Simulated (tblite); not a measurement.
# GaNH3OF (SMILES [NH2][Ga]([OH])[F]) at GFN2-xTB

What is the energy change on altering one bond length of GaNH3OF at GFN2-xTB? The job is set up through a Python script.

The results are computed with tblite 0.8.0.

28 further runs of the same task are left out: 28 set aside as unsound or not needed.

## Step 1: Starting point

GaNH3OF has 7 atoms, charge 0, and is taken as a singlet. SMILES: `[NH2][Ga]([OH])[F]`. The shape was relaxed beforehand at GFN2-xTB. This is one conformer, not always the lowest.

Bond lengths: N1–Ga2 1.834 Å, Ga2–O3 1.734 Å, Ga2–F4 1.755 Å, N1–H5 1.016 Å, N1–H6 1.015 Å, O3–H7 0.958 Å. Angles: N1–Ga2–O3 124.7°, N1–Ga2–F4 120.1°, O3–Ga2–F4 115.2°, Ga2–N1–H5 114.4°, Ga2–N1–H6 113.3°, Ga2–O3–H7 118.8°, H5–N1–H6 109.5°.

## Step 2: The harmonic vibrations at GFN2-xTB

File input.xyz:

```xyz
7

N     -0.851126     1.158550    -0.378127
Ga     0.088709    -0.390139    -0.090284
O      1.675978    -0.466462     0.604799
F     -0.565475    -1.927769    -0.626601
H     -1.859211     1.038296    -0.411687
H     -0.620492     1.896842     0.279153
H      2.131608    -1.309318     0.622746
```

File script.py:

```python
import json
import numpy as np
from tblite.interface import Calculator
from tblite.interface import symbols_to_numbers
from ase.data import atomic_masses

symbols = list(map(str, np.loadtxt("input.xyz", skiprows=2, usecols=0, dtype=str, ndmin=1)))
numbers = np.array(symbols_to_numbers(symbols))
positions = np.loadtxt("input.xyz", skiprows=2, usecols=(1, 2, 3), ndmin=2) / 0.529177210903

calc = Calculator("GFN2-xTB", numbers, positions, charge=0, uhf=0)
calc.set("verbosity", 0)
calc.set("accuracy", 0.01)
wfn = calc.singlepoint()
h = 0.005  # bohr
n = positions.size
H, D = np.zeros((n, n)), np.zeros((n, 3))
for a in range(n):
    g, d = [], []
    for sign in (1, -1):
        x = positions.ravel().copy()
        x[a] += sign * h
        calc.update(x.reshape(-1, 3))
        y = calc.singlepoint()
        g.append(y.get('gradient').ravel())
        d.append(y.get('dipole'))
    H[a], D[a] = (g[0] - g[1]) / (2 * h), (d[0] - d[1]) / (2 * h)
mass = np.repeat(atomic_masses[numbers], 3)
H = (H + H.T) / 2 / np.sqrt(np.outer(mass, mass))
# project out translations and rotations
com = positions - atomic_masses[numbers] @ positions / atomic_masses[numbers].sum()
T = [np.tile(v, len(numbers)) for v in np.eye(3)] + [np.cross(com, v).ravel() for v in np.eye(3)]
U, sv, _ = np.linalg.svd((np.array(T) * np.sqrt(mass)).T)
Q = U[:, (sv > 1e-3 * sv.max()).sum():]
w, V = np.linalg.eigh(Q.T @ H @ Q)
freq = np.sign(w) * np.sqrt(np.abs(w)) * 5140.487
inten = (((Q @ V).T / np.sqrt(mass)) @ D) ** 2
inten = inten.sum(axis=1) * 974.88
print(f"E = {wfn.get('energy'):.8f} Eh, max gradient {np.abs(wfn.get('gradient')).max():.2e} Eh/bohr")
print("mode   frequency/cm^-1   IR/(km/mol)")
for i, (v, s) in enumerate(zip(freq, inten), 1):
    print(f"{i:4d} {v:14.2f} {s:14.3f}")
zpe = freq[freq > 0].sum() / 2 / 219474.63
print(f"imaginary modes: {(freq < -10).sum()}, zero-point energy {zpe:.6f} Eh = {zpe * 627.5095:.4f} kcal/mol")
out = {k: np.asarray(wfn.get(k)).tolist() for k in ("energy", "gradient", "charges", "dipole", "orbital-energies", "orbital-occupations")}
out.update(symbols=symbols, positions=(positions * 0.529177210903).tolist(), frequencies=freq.tolist(), intensities=inten.tolist(), zpe=zpe)
json.dump(out, open("results.json", "w"))
```

Run with:

```console
$ python script.py
```

Standard output:

```text
E = -14.54176244 Eh, max gradient 2.77e-05 Eh/bohr
mode   frequency/cm^-1   IR/(km/mol)
   1         112.69          0.110
   2         150.58         12.793
   3         153.25         33.239
   4         201.36         50.047
   5         305.75        163.904
   6         439.97         34.216
   7         505.42        150.843
   8         546.27        137.116
   9         613.91         57.658
  10         625.45         74.735
  11         711.05        149.546
  12        1402.82         24.382
  13        3338.35         13.530
  14        3379.02          3.899
  15        3592.81         59.865
imaginary modes: 0, zero-point energy 0.036630 Eh = 22.9856 kcal/mol
```

Wall time 0.7 s (1 thread of Intel Xeon at 2.50GHz (Skylake/Cascade Lake), shared host).

## Step 3: The distorted shape: energy and gradient at GFN2-xTB

File run.py:

```python
"""GFN2-xTB energy and gradient"""
import json
import numpy as np
from tblite.interface import Calculator

symbols = ["N", "Ga", "O", "F", "H", "H", "H"]
numbers = np.array([7, 31, 8, 9, 1, 1, 1])
positions = np.array([
    [-1.133447, 1.622776, -0.462103],
    [0.088290, -0.390130, -0.089880],
    [1.675530, -0.467200, 0.604310],
    [-0.564390, -1.928440, -0.626470],
    [-2.141577, 1.503596, -0.498823],
    [-0.902617, 2.362806, 0.192677],
    [2.132330, -1.309770, 0.622580],
]) / 0.52917721  # angstrom to bohr

calc = Calculator("GFN2-xTB", numbers, positions, charge=0, uhf=0)
calc.set("accuracy", 0.1)
calc.add("spin-polarization", 1.0)
result = calc.singlepoint()

print(f"total energy: {result.get('energy') * 2625.4996:.8f} kJ/mol")
eps = np.atleast_2d(result.get("orbital-energies")) * 27.211386
occ = np.atleast_2d(result.get("orbital-occupations"))
filled = occ.sum(axis=0) if eps.shape[0] == 1 else occ[0]
homo = np.nonzero(filled > 0.5)[0].max()
print(f"HOMO {eps[0, homo]:.4f} eV")
if homo + 1 < eps.shape[1]:
    print(f"LUMO {eps[0, homo + 1]:.4f} eV, gap {eps[0, homo + 1] - eps[0, homo]:.4f} eV")
mu = result.get("dipole") * 2.541746
print(f"Dipole moment: {np.linalg.norm(mu):.4f} D, components " + " ".join(f"{c:.4f}" for c in mu))
q = result.get("charges")
g = result.get("gradient")
print("atom     charge      dE/dx        dE/dy        dE/dz   (Eh/bohr)")
for i, s in enumerate(symbols):
    print(f"{s:<2}{i + 1:<3} {q[i]:9.4f} {g[i, 0]:12.7f} {g[i, 1]:12.7f} {g[i, 2]:12.7f}")
print(f"gradient norm {np.linalg.norm(g):.6f} Eh/bohr")
out = {k: np.asarray(result.get(k)).tolist() for k in ("energy", "gradient", "charges", "dipole", "orbital-energies", "orbital-occupations")}
out.update(symbols=symbols, positions=(positions * 0.529177210903).tolist())
json.dump(out, open("results.json", "w"))
```

Run with:

```console
$ python run.py
```

Standard output:

```text
------------------------------------------------------------
  cycle        total energy    energy error   density error
------------------------------------------------------------
      1     -13.98688891551  -1.4048468E+01   3.6137037E-01
      2     -14.21315625337  -2.2626734E-01   2.3331805E-01
      3     -14.37552814757  -1.6237189E-01   2.2885058E-01
      4     -14.43151422663  -5.5986079E-02   1.5533649E-01
      5     -14.49913934920  -6.7625123E-02   6.4985673E-02
      6     -14.50125482806  -2.1154789E-03   3.5086282E-02
      7     -14.50106730393   1.8752413E-04   6.6048948E-03
      8     -14.50136292003  -2.9561610E-04   8.8585943E-03
      9     -14.50147125562  -1.0833559E-04   3.1344126E-03
     10     -14.50152509736  -5.3841734E-05   8.7974092E-04
     11     -14.50152984325  -4.7458989E-06   3.3942793E-04
     12     -14.50152994296  -9.9711039E-08   1.5833345E-04
     13     -14.50152999279  -4.9824616E-08   2.5236970E-05
     14     -14.50152999496  -2.1673880E-09   1.7195484E-05
     15     -14.50152999618  -1.2240573E-09   2.2982197E-06
     16     -14.50152999620  -1.5900170E-11   1.0485616E-06
------------------------------------------------------------

 total:                                   0.014 sec
total energy: -38073.76120440 kJ/mol
HOMO -11.2500 eV
LUMO -9.5485 eV, gap 1.7015 eV
Dipole moment: 1.7745 D, components -0.0080 0.9662 1.4884
atom     charge      dE/dx        dE/dy        dE/dz   (Eh/bohr)
N 1     -0.3297   -0.0252803    0.0308793    0.0061038
Ga2      0.2604    0.0295513   -0.0452991    0.0053222
O 3     -0.4136   -0.0031645   -0.0028223   -0.0022276
F 4     -0.2435    0.0020921    0.0022039    0.0010235
H 5      0.1873   -0.0012964    0.0076686   -0.0049618
H 6      0.1866   -0.0025580    0.0060235   -0.0058366
H 7      0.3524    0.0006559    0.0013461    0.0005766
gradient norm 0.069147 Eh/bohr
```

It took 0.31 s on 1 thread of Intel Xeon at 2.50GHz (Skylake/Cascade Lake), shared host.

## Step 4: Summary of results

Level: GFN2-xTB.

| quantity | value |
| --- | --- |
| first shape: total energy | -14.54176 Eh |
| first shape: dipole moment | 2.19 D |
| first shape: HOMO energy | -11.90 eV |
| first shape: LUMO energy | -8.15 eV |
| first shape: HOMO–LUMO gap | 3.75 eV |
| first shape: largest force on an atom | 0.001 eV/Å |
| first shape: lowest harmonic wavenumber | 113 cm⁻¹ |
| first shape: highest harmonic wavenumber | 3593 cm⁻¹ |
| first shape: zero-point energy | 96.2 kJ/mol |
| distorted shape: total energy | -14.50153 Eh |
| distorted shape: dipole moment | 1.77 D |
| distorted shape: HOMO energy | -11.25 eV |
| distorted shape: LUMO energy | -9.55 eV |
| distorted shape: HOMO–LUMO gap | 1.70 eV |
| distorted shape: largest force on an atom | 2.795 eV/Å |
| energy change with the N1–Ga2 bond stretched from 1.834 to 2.384 Å | 1.095 eV |

In words: With the N1–Ga2 bond stretched from 1.834 to 2.384 Å the energy rises by 1.09 eV (25 kcal/mol). All 15 modes (first shape) are real, so the shape is a minimum at this level. Mulliken charges (distorted shape) run from -0.41 on O3 to +0.35 on H7.
